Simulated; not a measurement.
**Relaxation of SnSbTe3**

Aim: in SnSbTe3, a borrowed structure type, volume estimated, relax cell and atoms at 20 GPa, then read levels, charges and fields where it ends.

Method: DFT, r2SCAN, no spin polarisation, plane waves, PAW.

**1. The structure**

The structure is trigonal, space group R-3 (No. 148). Conventional cell: a = 7.187 Å, b = 7.187 Å, c = 21.579 Å, α = 90.00°, β = 90.00°, γ = 120.00°. Te (site symmetry 1) is surrounded by 1 Sn at 2.68 Å and 2 Sb at 2.91 to 2.96 Å. Sb (site symmetry 3) has 6 Te at 2.91 to 2.96 Å as nearest neighbours. Around Sn (site symmetry 3) lie 1 Sn at 2.55 Å and 3 Te at 2.68 Å.

As a file:

```
Te Sb Sn
1.0
     7.18698    0.00000    0.00000
    -3.59349    6.22411    0.00000
    -3.59349    2.07470    7.19292
Te Sb Sn
6 2 2
Direct
  0.91120 0.71880 0.74460
  0.28120 0.44780 0.74460
  0.55220 0.08880 0.74460
  0.08880 0.28120 0.25540
  0.71880 0.55220 0.25540
  0.44780 0.91120 0.25540
  0.33020 0.66980 0.99060
  0.66980 0.33020 0.00940
  0.05900 0.94100 0.17700
  0.94100 0.05900 0.82300
```

It starts from an earlier solution of the starting cell (checkpoint.read).

**2. Relaxing**

Input file input.yaml:

```yaml
crystal:
  lattice:
    - [7.186977, 0.0, 0.0]
    - [-3.593488, 6.224107, 0.0]
    - [-3.593488, 2.074702, 7.192919]
  atoms:
    - { symbol: Te, position: [0.9112, 0.7188, 0.7446] }
    - { symbol: Te, position: [0.2812, 0.4478, 0.7446] }
    - { symbol: Te, position: [0.5522, 0.0888, 0.7446] }
    - { symbol: Te, position: [0.0888, 0.2812, 0.2554] }
    - { symbol: Te, position: [0.7188, 0.5522, 0.2554] }
    - { symbol: Te, position: [0.4478, 0.9112, 0.2554] }
    - { symbol: Sb, position: [0.3302, 0.6698, 0.9906] }
    - { symbol: Sb, position: [0.6698, 0.3302, 0.0094] }
    - { symbol: Sn, position: [0.059, 0.941, 0.177] }
    - { symbol: Sn, position: [0.941, 0.059, 0.823] }
  symmetry: { tolerance: 0.0003 }
kpoints:
  mp_grid: { grid: [4, 4, 4], shift: [0, 0, 0] }
magnetization:
  spin_polarized: false
scf:
  occupations: { method: fermi_dirac }
  lower_state_search: "off"
hamiltonian:
  pseudopotentials: { kind: paw }
  xc: r2scan
basis:
  ecutwfc: 500
  fft_grid_basis: typed
relax:
  max_steps: 40
  cell: { p_target: 20.0 }
output:
  forces: true
  stress: true
  eigenvalues: true
  bader: true
  populations: true
  elf: true
  write_potential: true
  volumetric_format: npy
  dos:
    e_range: [-12, 8]
    de: 0.05
    projected: { site_lists: { Sb: [Sb], Sn: [Sn], Te: [Te] } }
checkpoint:
  read: saved_state
```

Started as:

```sh
> dft run input.yaml --threads 2 --pin off --max-ram 2560MiB --backend cpu --events-out ev --progress --plain --runs-dir out
```

The log of the run, shortened:

```text
Warning: crystal.lattice misses the space group found at crystal.symmetry.tolerance 3.0e-4 in a digit that the deck types, which is why this is a warning: making the lattice exact moves one of its numbers by a whole unit of that number's last typed decimal, or more. The operation that it [...]
Warning: RAYON_NUM_THREADS=2 ignored (pool sized by the plan → 2); use --threads N
[...]
Pseudopotentials: kind: paw
Pseudopotential: Te, paw, valence charge 16, recommended cutoff 500 eV (meta_gga), Te.paw
Pseudopotential: Sb, paw, valence charge 15, recommended cutoff 500 eV (meta_gga), Sb.paw
Pseudopotential: Sn, paw, valence charge 14, recommended cutoff 500 eV (meta_gga), Sn.paw
Functional definition: r2SCAN
[...]
Crystal: 10 atoms, lattice volume = 321.757 Å³
Basis set: ecut = 500 eV, 8061 PW (Γ), exchange–correlation on 216×216×256 points (64 copies of the dense FFT grid, shifted against one another)
Bands: 93, of which v1, the nominal top of the filled ones, is band 77 counted from 1 (76 counted from 0)
Symmetry: 6 space group operations
Space group: R-3 (ITA 148), of the structure as read, at distance tolerance 2.1e-3 Å
k-points: 14 of 64
[...]
SCF iter   1: F=-67044.286390 eV  HF=-67044.286242 eV  |F-HF|=1.48e-4  |Δ(HF+E_count)|=         —  Δρ=4.94e-4  dr2=1.16e-3  dr2_τ=4.52e-5  ethr=1.11e-6  ⟨swp⟩=3.0  Hψ=8718  notcnv=0
[...]
relax step   1: F+E_penalty+E_count = -67044.28686487 eV  Δ(F+E_penalty+E_count) = +0.000e0 eV  max|allowed force component| = 1.524e0 eV/Å  Δτ_max = 0.0000 Å  P = +9.206 GPa  Ω = 321.757 Å³  (7 SCF iters, dr2 threshold 1.00e-7 eV, accepted)
[...]
relax step   5: F+E_penalty+E_count = -67041.13133251 eV  Δ(F+E_penalty+E_count) = -1.895e-1 eV  max|allowed force component| = 1.375e-1 eV/Å  Δτ_max = 0.0359 Å  P = +19.945 GPa  Ω = 252.775 Å³  energy of the carried Pulay correction = +6.777e-3 eV  (6 SCF iters, dr2 threshold 1.00e-6 eV, accepted)
[...]
relax step   6: F+E_penalty+E_count = -67041.09023656 eV  Δ(F+E_penalty+E_count) = +4.110e-2 eV  max|allowed force component| = 8.262e-2 eV/Å  Δτ_max = 0.0102 Å  P = +19.981 GPa  Ω = 252.425 Å³  energy of the carried Pulay correction = +6.816e-3 eV  (4 SCF iters, dr2 threshold 1.00e-6 eV, accepted)
[...]
[...]
```

**3. More of the same log**

The log, continued:

```text
relax step   7: F+E_penalty+E_count = -67041.09334503 eV  Δ(F+E_penalty+E_count) = -3.108e-3 eV  max|allowed force component| = 3.023e-2 eV/Å  Δτ_max = 0.0167 Å  P = +19.972 GPa  Ω = 252.437 Å³  energy of the carried Pulay correction = +6.815e-3 eV  (5 SCF iters, dr2 threshold 4.27e-7 eV, accepted)
[... 11 lines left out ...]
relax step   8: F+E_penalty+E_count = -67041.09541315 eV  Δ(F+E_penalty+E_count) = -2.068e-3 eV  max|allowed force component| = 5.888e-3 eV/Å  Δτ_max = 0.0115 Å  P = +20.019 GPa  Ω = 252.450 Å³  energy of the carried Pulay correction = +6.813e-3 eV  (6 SCF iters, dr2 threshold 5.71e-8 eV, accepted)
Basis set: ecut = 500 eV, 6371 PW (Γ), exchange–correlation on 200×200×240 points (64 copies of the dense FFT grid, shifted against one another)
Initial wavefunctions: pseudopotential atomic-orbital guess (no wavefunctions were taken with the density)
iter 1 solved again at ethr=4.07e-7 eV; its pass at ethr=3.10e-3 eV (dr2=6.26e-4 eV) is discarded
SCF iter   1: F=-67041.091658 eV  HF=-67041.091632 eV  |F-HF|=2.64e-5  |Δ(HF+E_count)|=         —  Δρ=8.49e-5  dr2=1.79e-6  dr2_τ=1.73e-5  ethr=4.07e-7  ⟨swp⟩=3.0  Hψ=9311  notcnv=0
preconditioner: auto → Kerker (q_TF=auto, 2.513 Å⁻¹)  [metal: Δε(μ)=0.091 eV  Ē_g=9.647 eV  σ=0.100 eV  W_gap=0.22  n_scr=64 (ndim 8)  ℏωp=17.2 eV  f_vac=0.000  D(μ)=3.18/eV (n_scr^D=14)]
SCF iter   2: F=-67041.091671 eV  HF=-67041.091666 eV  |F-HF|=5.02e-6  |Δ(HF+E_count)|=   3.44e-5  Δρ=4.47e-5  dr2=5.34e-7  dr2_τ=2.57e-7  ethr=1.16e-9  ⟨swp⟩=2.3  Hψ=2423  notcnv=0
SCF iter   3: F=-67041.091672 eV  HF=-67041.091672 eV  |F-HF|=7.57e-8  |Δ(HF+E_count)|=   5.13e-6  Δρ=6.21e-6  dr2=4.14e-8  dr2_τ=4.27e-9  ethr=3.47e-10  ⟨swp⟩=3.0  Hψ=2705  notcnv=0
SCF iter   4: F=-67041.091672 eV  HF=-67041.091672 eV  |F-HF|=1.30e-9  |Δ(HF+E_count)|=   9.07e-8  Δρ=8.16e-7  dr2=1.28e-9  dr2_τ=1.36e-10  ethr=2.69e-11  ⟨swp⟩=3.0  Hψ=2690  notcnv=0
SCF iter   5: F=-67041.091672 eV  HF=-67041.091672 eV  |F-HF|=2.91e-11  |Δ(HF+E_count)|=   1.67e-9  Δρ=2.88e-7  dr2=1.97e-10  dr2_τ=6.21e-12  ethr=1.00e-12  ⟨swp⟩=2.0  Hψ=1823  notcnv=0
SCF iter   6: F=-67041.091672 eV  HF=-67041.091672 eV  |F-HF|=0.00e0  |Δ(HF+E_count)|=  5.82e-11  Δρ=9.04e-8  dr2=3.45e-11  dr2_τ=5.00e-13  ethr=1.00e-12  ⟨swp⟩=9.0  Hψ=6889  notcnv=0
SCF 9 converged in 6 iterations: F = -67041.091672 eV  dr2 = 3.45e-11
relax step   9: F+E_penalty+E_count = -67041.09167163 eV  Δ(F+E_penalty+E_count) = +3.742e-3 eV  max|allowed force component| = 5.705e-3 eV/Å  Δτ_max = 0.0000 Å  P = +20.009 GPa  Ω = 252.450 Å³  stress off target by 1.53e-2 GPa  SCF on the basis re-selected at this cell (its energy is not comparable with the rows above)  (6 SCF iters)
basis re-selected at this cell: Δ(F+E_penalty+E_count) = +3.742e-3 eV, ΔP = -0.010 GPa vs the last step (what re-selecting the basis moved, of the pressure what is left beyond the Pulay correction that the steps carried, after the strain that the cell walked since its last selection, with what the two solves' SCF thresholds leave and, on support functions, any second-order correction that the steps lacked; it is no measure of the basis error at this ecutwfc). The dense FFT grid was sized anew with the basis: this SCF ran on 50×50×60 points, the steps before it on 54×54×64, so part of this shift can come from that change (see relax.cell in the input reference). This SCF's stress stands 1.53e-2 GPa from its target on what of the cell is left free (relax.cell.stress_tol is 5.00e-2 GPa) and its largest allowed force component is 5.70e-3 eV/Å (relax.f_tol is 1.00e-2 eV/Å): within both
SCF converged after 6 iterations
Free energy (F): -67041.091672 eV
Harris-Foulkes:  -67041.091672 eV  (|F-HF|=0.00e0)
Internal energy: -67040.988987 eV  (E = F + TS)
E sigma→0 (E₀):  -67041.040330 eV
Entropy (-TS):   -0.102684 eV (-10.268 meV/atom)
Fermi energy:    13.459046 eV
--- Per-component energies (eV) ---
  E_band       = -1682.859004
  E_kinetic    = 1902.415139
  E_local      = -10487.234845  (includes V_loc(G=0)·N_el)
  E_nonlocal   = -1199.285926
  E_hartree    = 6614.198958
  E_xc         = -1710.306737
  E_vxc        = -1105.437507  (∫ρ·V_xc dr)
  E_paw        = -45642.130217  (= ΣΔE_a)
  E_vpaw       = -4089.765895  (= ΣTr[D̂ρ^β])
  E_aug_tail   = -0.000238  (compensation charges beyond the density's cutoff)
  E_vtau       = 68.051982  (kinetic-family band-sum trace: ∫τ·v_τ [+ j·A + Jᵃ·Aᵃ] dr)
  E_ewald      = -16522.836967
  E_core_change = 4.191846  (= ΣΔE_core)
  E_smearing   = -0.102684  (= −TS)
  E_closure    = 0.000000  (closes the sum)
  Σ components = -67041.091672   (vs F -67041.091672, Δ=0.00e0)
--- Forces (eV/Å), atoms counted from 1 ---
  atom   1  Te     0.00067003     0.00008290    -0.00080024
  atom   2  Te    -0.00040680     0.00053881    -0.00080024
  atom   3  Te    -0.00026322    -0.00062171    -0.00080024
  atom   4  Te    -0.00067003    -0.00008290     0.00080024
  atom   5  Te     0.00040680    -0.00053881     0.00080024
  atom   6  Te     0.00026322     0.00062171     0.00080024
  atom   7  Sb     0.00000000    -0.00000000     0.00229170
  atom   8  Sb    -0.00000000     0.00000000    -0.00229170
  atom   9  Sn     0.00000000    -0.00000000     0.00570472
  atom  10  Sn    -0.00000000     0.00000000    -0.00570472
  max |Σ_I F_I| component: 1.10e-17 eV/Å
--- Stress (GPa, compression-positive) ---
       20.005583       0.000000       0.000000
       -0.000000      20.005583      -0.000000
        0.000000      -0.000000      20.015275
  P = ⅓ Tr σ = 20.0088 GPa (200.088 kbar)
--- Band table (eV; the first three rows and the last of 14) ---
  k-point 0: bands = ["-25.1986", "-25.1971", "-25.1971", "-25.1887", "-25.1887", "-25.1819", "-25.1753", "-25.1721", "-25.1721", "-25.1613", "-25.1613", "-25.1557", "-25.1309", "-25.1309", "-25.1287", "-25.1287", "-25.1261", "-25.1255", "-25.0954", "-25.0840", "-25.0840", "-25.0836", "-25.0836", "-25.0806", "-25.0797", "-25.0757", "-25.0711", "-25.0711", "-25.0671", "-25.0671", "-17.3517", "-17.3465", "-17.3465", "-17.3446", "-17.3393", "-17.3393", "-17.2996", "-17.2996", "-17.2921", "-17.2921", "-10.0416", "-9.8335", "-9.8335", "-9.7788", "-9.7788", "-9.7372", "-9.7372", "-9.5977", "-9.5977", "-9.4797", "-2.2616", "0.1220", "1.1406", "1.1406", "1.1774", "1.1774", "2.5822", "2.6459", "3.9547", "5.2910", "6.3138", "6.6814", "6.6814", "6.8468", "6.8468", "10.1541", "10.1541", "10.3284", "10.5670", "10.7579", "10.7579", "11.6105", "11.9124", "11.9124", "12.0481", "12.3404", "12.3404", "14.4774", "14.5402", "14.6330", "14.6330", "14.7463", "14.7463", "15.8560", "16.1117", "16.2257", "16.2257", "17.6475", "17.7637", "17.7637", "18.5497", "19.8757", "19.8757"]
  k-point 1: bands = ["-25.1989", "-25.1970", "-25.1970", "-25.1888", "-25.1888", "-25.1817", "-25.1753", "-25.1722", "-25.1722", "-25.1612", "-25.1612", "-25.1556", "-25.1308", "-25.1308", "-25.1287", "-25.1287", "-25.1261", "-25.1255", "-25.0959", "-25.0840", "-25.0840", "-25.0836", "-25.0836", "-25.0804", "-25.0795", "-25.0757", "-25.0713", "-25.0713", "-25.0669", "-25.0669", "-17.3517", "-17.3465", "-17.3465", "-17.3446", "-17.3393", "-17.3393", "-17.2996", "-17.2996", "-17.2921", "-17.2921", "-10.0420", "-9.8342", "-9.8342", "-9.7787", "-9.7787", "-9.7371", "-9.7371", "-9.5970", "-9.5970", "-9.4791", "-2.0539", "-0.5259", "1.0122", "1.0122", "1.2932", "1.2932", "2.6125", "3.0967", "4.2780", "5.5186", "6.5959", "6.5959", "6.7756", "7.4903", "7.4903", "8.7266", "8.9133", "8.9133", "9.5421", "11.1661", "11.1661", "11.2429", "11.7321", "11.7321", "12.5859", "12.5859", "13.3249", "14.0800", "14.0800", "14.1409", "15.1393", "15.4394", "15.4394", "15.7399", "16.5467", "16.5467", "16.8970", "17.9856", "17.9856", "18.7424", "18.9360", "20.0348", "20.0348"]
  k-point 2: bands = ["-25.1992", "-25.1969", "-25.1969", "-25.1888", "-25.1888", "-25.1814", "-25.1753", "-25.1723", "-25.1723", "-25.1611", "-25.1611", "-25.1556", "-25.1308", "-25.1308", "-25.1287", "-25.1287", "-25.1262", "-25.1255", "-25.0963", "-25.0841", "-25.0841", "-25.0835", "-25.0835", "-25.0800", "-25.0793", "-25.0757", "-25.0716", "-25.0716", "-25.0667", "-25.0667", "-17.3517", "-17.3465", "-17.3465", "-17.3446", "-17.3393", "-17.3393", "-17.2996", "-17.2996", "-17.2921", "-17.2921", "-10.0425", "-9.8349", "-9.8349", "-9.7787", "-9.7787", "-9.7370", "-9.7370", "-9.5964", "-9.5964", "-9.4786", "-1.5078", "-1.3759", "0.9520", "0.9520", "1.3395", "1.3395", "2.5911", "3.2007", "5.2212", "6.0147", "7.0046", "7.1246", "7.1246", "7.2065", "7.2065", "7.2728", "8.9193", "8.9193", "9.5461", "9.6524", "10.2164", "10.2164", "11.6654", "11.6654", "12.7883", "12.7883", "14.4570", "14.7001", "14.7893", "14.8167", "14.8167", "15.8530", "15.8530", "16.1684", "16.1684", "16.5893", "16.6256", "17.9780", "17.9780", "19.2563", "19.3000", "20.0024", "20.0024"]
  k-point 13: bands = ["-25.2011", "-25.1968", "-25.1960", "-25.1881", "-25.1871", "-25.1846", "-25.1757", "-25.1719", "-25.1713", "-25.1623", "-25.1617", "-25.1542", "-25.1300", "-25.1296", "-25.1290", "-25.1282", "-25.1276", "-25.1266", "-25.0927", "-25.0894", "-25.0889", "-25.0812", "-25.0803", "-25.0794", "-25.0756", "-25.0736", "-25.0729", "-25.0704", "-25.0696", "-25.0681", "-17.3497", "-17.3474", "-17.3473", "-17.3442", "-17.3414", "-17.3385", "-17.3030", "-17.2976", "-17.2936", "-17.2886", "-10.0417", "-9.8350", "-9.8336", "-9.7789", "-9.7784", "-9.7374", "-9.7369", "-9.5977", "-9.5964", "-9.4786", "-1.2853", "-0.4729", "0.0193", "0.2993", "0.4860", "1.1236", "3.6416", "3.7665", "4.4051", "5.3899", "6.4904", "7.0173", "7.7969", "8.0746", "8.8501", "8.9320", "9.3251", "9.4470", "9.6583", "10.1656", "10.5060", "10.7219", "10.8971", "11.2617", "11.4929", "12.2368", "12.4676", "13.7702", "13.9572", "14.3103", "14.8405", "15.2645", "15.4345", "15.7545", "15.9124", "16.2937", "16.6755", "17.0269", "17.2613", "17.7659", "18.7930", "19.1839", "19.7736"]
--- Relaxed structure (8 steps of the walk, 8 accepted, 1 SCFs on fresh bases) ---
  F+E_penalty+E_count = -67041.09167163 eV   max|allowed force component| = 5.705e-3 eV/Å   (the final SCF, on the basis selected at the relaxed cell)
  cell:  # Å, volume = 252.4495 Å³
    - [6.65839407745327, -2.674437986770434e-7, -1.542812475597895e-7]
    - [-3.3291968071135076, 5.766338553204282, 2.1075206802629636e-7]
    - [-3.3291968091701243, 1.9221127878639215, 6.57513874206345]
  atoms:
    - { symbol: Te, position: [0.910187136379126, 0.7254846928082668, 0.6849690625030941] }
    - { symbol: Te, position: [0.27451530719173334, 0.4997333810677654, 0.6849690625030941] }
    - { symbol: Te, position: [0.5002666189322347, 0.0898128636208741, 0.6849690625030942] }
    - { symbol: Te, position: [0.08981286362087404, 0.27451530719173345, 0.31503093749690614] }
    - { symbol: Te, position: [0.7254846928082668, 0.5002666189322348, 0.3150309374969061] }
    - { symbol: Te, position: [0.4997333810677654, 0.9101871363791261, 0.31503093749690614] }
    - { symbol: Sb, position: [0.3374874124390519, 0.6625125875609483, 1.0124622373171557] }
    - { symbol: Sb, position: [0.6625125875609481, 0.33748741243905195, -0.012462237317155537] }
    - { symbol: Sn, position: [0.06704908706515493, 0.9329509129348448, 0.20114726119546525] }
    - { symbol: Sn, position: [0.932950912934845, 0.06704908706515494, 0.7988527388045352] }
--- Löwdin populations: 10 sites ---
  site symbol       q [e]
     0     Te     16.0047
     1     Te     16.0047
     2     Te     16.0047
     3     Te     16.0047
     4     Te     16.0047
     5     Te     16.0047
     6     Sb     14.7800
     7     Sb     14.7800
     8     Sn     13.8731
     9     Sn     13.8731
  spilling = 0.004324 (of n_electrons = 154.000000)
--- Bader charges: 10 sites ---
  site symbol  charge [e]  shift [e]
     0     Te     -0.3340     0.0006
     1     Te     -0.3340     0.0006
     2     Te     -0.3340     0.0006
     3     Te     -0.3340     0.0006
     4     Te     -0.3339     0.0006
     5     Te     -0.3340     0.0006
     6     Sb      0.5120     0.0000
     7     Sb      0.5120     0.0000
     8     Sn      0.4898     0.0018
     9     Sn      0.4899     0.0018
  estimated error of the sums over rays = 5.6e-4 e
```

Wall time 6.5 min (2 threads of Arm Neoverse V1, shared host); peak memory 1.6 GiB.

Relaxation path:

| step | energy from step 1 (eV/cell) | largest force component (eV/Å) | pressure (GPa) | volume (Å³) |
| --- | --- | --- | --- | --- |
| 1 | 0.0000 | 1.5237 | 9.21 | 321.76 |
| 2 | 1.6177 | 1.4348 | 16.85 | 278.29 |
| 3 | 3.5286 | 0.7408 | 23.13 | 252.52 |
| 4 | 3.3450 | 0.3616 | 21.10 | 251.57 |
| 5 | 3.1555 | 0.1375 | 19.95 | 252.77 |
| 6 | 3.1966 | 0.0826 | 19.98 | 252.42 |
| 7 | 3.1935 | 0.0302 | 19.97 | 252.44 |
| 8 | 3.1915 | 0.0059 | 20.02 | 252.45 |
| 9 | 3.1952 | 0.0057 | 20.01 | 252.45 |

Step 1 is the start. Step 9 repeats the geometry before on a plane-wave basis chosen anew for that cell, so the energy can jump there without any move; the table keeps such jumps.

| input's cell | before | after | change |
| --- | --- | --- | --- |
| a (Å) | 7.187 | 6.658 | -7.4 % |
| b (Å) | 7.187 | 6.658 | -7.4 % |
| c (Å) | 8.304 | 7.616 | -8.3 % |
| α (°) | 64.36 | 64.08 | -0.28° |
| β (°) | 115.64 | 115.92 | +0.28° |
| volume (Å³/atom) | 32.18 | 25.24 | -21.5 % |

The largest move, 0.43 Å, apart from the change of the cell, is shared by several atoms, Te4 among them.

At a target of 20 GPa the walk lowers the enthalpy E + PV, so the energy alone may rise.

**4. Density of states**

Counts of states in windows (eV from the Fermi level; tetrahedra), total and projected:

| from | to | total | Sb p | Sn s | Sn p | Te s | Te p |
| --- | --- | --- | --- | --- | --- | --- | --- |
| -4.5 | -4.0 | 2.68 | 0.44 | 0.05 | 0.34 | 0.17 | 1.58 |
| -4.0 | -3.5 | 2.42 | 0.39 | 0.04 | 0.35 | 0.14 | 1.41 |
| -3.5 | -3.0 | 3.36 | 0.55 | 0.03 | 0.47 | 0.17 | 2.00 |
| -3.0 | -2.5 | 2.96 | 0.39 | 0.04 | 0.32 | 0.12 | 1.95 |
| -2.5 | -2.0 | 2.53 | 0.25 | 0.03 | 0.28 | 0.09 | 1.72 |
| -2.0 | -1.5 | 2.33 | 0.20 | 0.02 | 0.23 | 0.09 | 1.63 |
| -1.5 | -1.0 | 2.63 | 0.11 | 0.02 | 0.25 | 0.09 | 1.94 |
| -1.0 | -0.5 | 1.21 | 0.09 | 0.01 | 0.10 | 0.03 | 0.83 |
| -0.5 | 0.0 | 1.09 | 0.10 | 0.02 | 0.08 | 0.04 | 0.69 |
| 0.0 | 0.5 | 1.50 | 0.29 | 0.15 | 0.22 | 0.05 | 0.61 |
| 0.5 | 1.0 | 2.86 | 0.73 | 0.29 | 0.30 | 0.10 | 1.16 |
| 1.0 | 1.5 | 3.09 | 0.84 | 0.20 | 0.42 | 0.12 | 1.21 |
| 1.5 | 2.0 | 2.86 | 0.76 | 0.08 | 0.55 | 0.08 | 1.05 |
| 2.0 | 2.5 | 4.07 | 0.91 | 0.11 | 0.79 | 0.09 | 1.59 |
| 2.5 | 3.0 | 3.55 | 0.74 | 0.06 | 0.73 | 0.07 | 1.44 |
| 3.0 | 3.5 | 2.87 | 0.63 | 0.05 | 0.57 | 0.07 | 1.01 |

**5. Atomic charges**

Gathered by element (positive charge: electrons given up): Löwdin charges also hold the electrons that the projection spills.

| element | atoms | Bader charge (e) | Bader volume (Å³) | Löwdin charge (e) |
| --- | --- | --- | --- | --- |
| Te | 6 | -0.33 | 27.3 | 0.00 |
| Sb | 2 | +0.51 | 22.4 | +0.22 |
| Sn | 2 | +0.49 | 21.8 | +0.13 |

The Löwdin projection spills 0.4 % of the electrons and depends on the orbitals chosen; where it disagrees with Bader's partition, neither is an observable.

**6. Real-space fields**

Maps in the plane spanned by a and b at height 0.685 along c (axes of the input's cell), one cell: a runs left to right (20 points from zero), b bottom to top (20 points), 120° apart. Inside the augmentation spheres the fields are the smooth ones.

Valence density. Ten steps from '0' (0.05 e/Å³) to '9' (17.20 e/Å³), finer at the low end (step k begins (100^(k/10) - 1)/99 of the way up):
```
21110123443211111222
32210112221100011223
53210011110000012235
74210000000000012478
73210001110000124799
52100112211000136998
31111233321000236885
11113466421001234543
00125898521001122221
01247997421000111100
01258985210000000000
01346643100000000000
12233321000011000000
12222110001121100001
22211000012332211112
22100000235653211223
31000001368873222344
21000012589963223444
11000013799742223442
11000123676421122322
```

ELF. Ten even steps from '0' (0.00) to '9' (0.67):
```
98752588777886444589
77863489888742347998
57872257764211269865
26971122321001487510
27941134543101686100
58722688886213874000
78338877788315974115
83388633688316986567
32885000588226998887
16861001796114788752
38750005893011233210
58753368941112111001
79876789412566421113
79988873148999853235
57987521598877875444
45652115886456886444
44420038740026984444
44210178500037964434
44211387300169854444
76521587413689644445
```

Atoms within 0.2 Å of the plane, in fractions of a and b: Te at (0.91, 0.73), Te at (0.27, 0.50), Te at (0.50, 0.09).

Along short contacts, where the density is least:

| contact | length (Å) | minimum at (fraction) | density (e/Å³) | ELF |
| --- | --- | --- | --- | --- |
| Sn9–Sn10 | 2.645 | 0.50 | 0.479 | 0.66 |
| Te1–Sn10 | 2.686 | 0.53 | 0.473 | 0.61 |
| Te1–Sb8 | 2.926 | 0.53 | 0.344 | 0.55 |

[end of part 1 of 2]
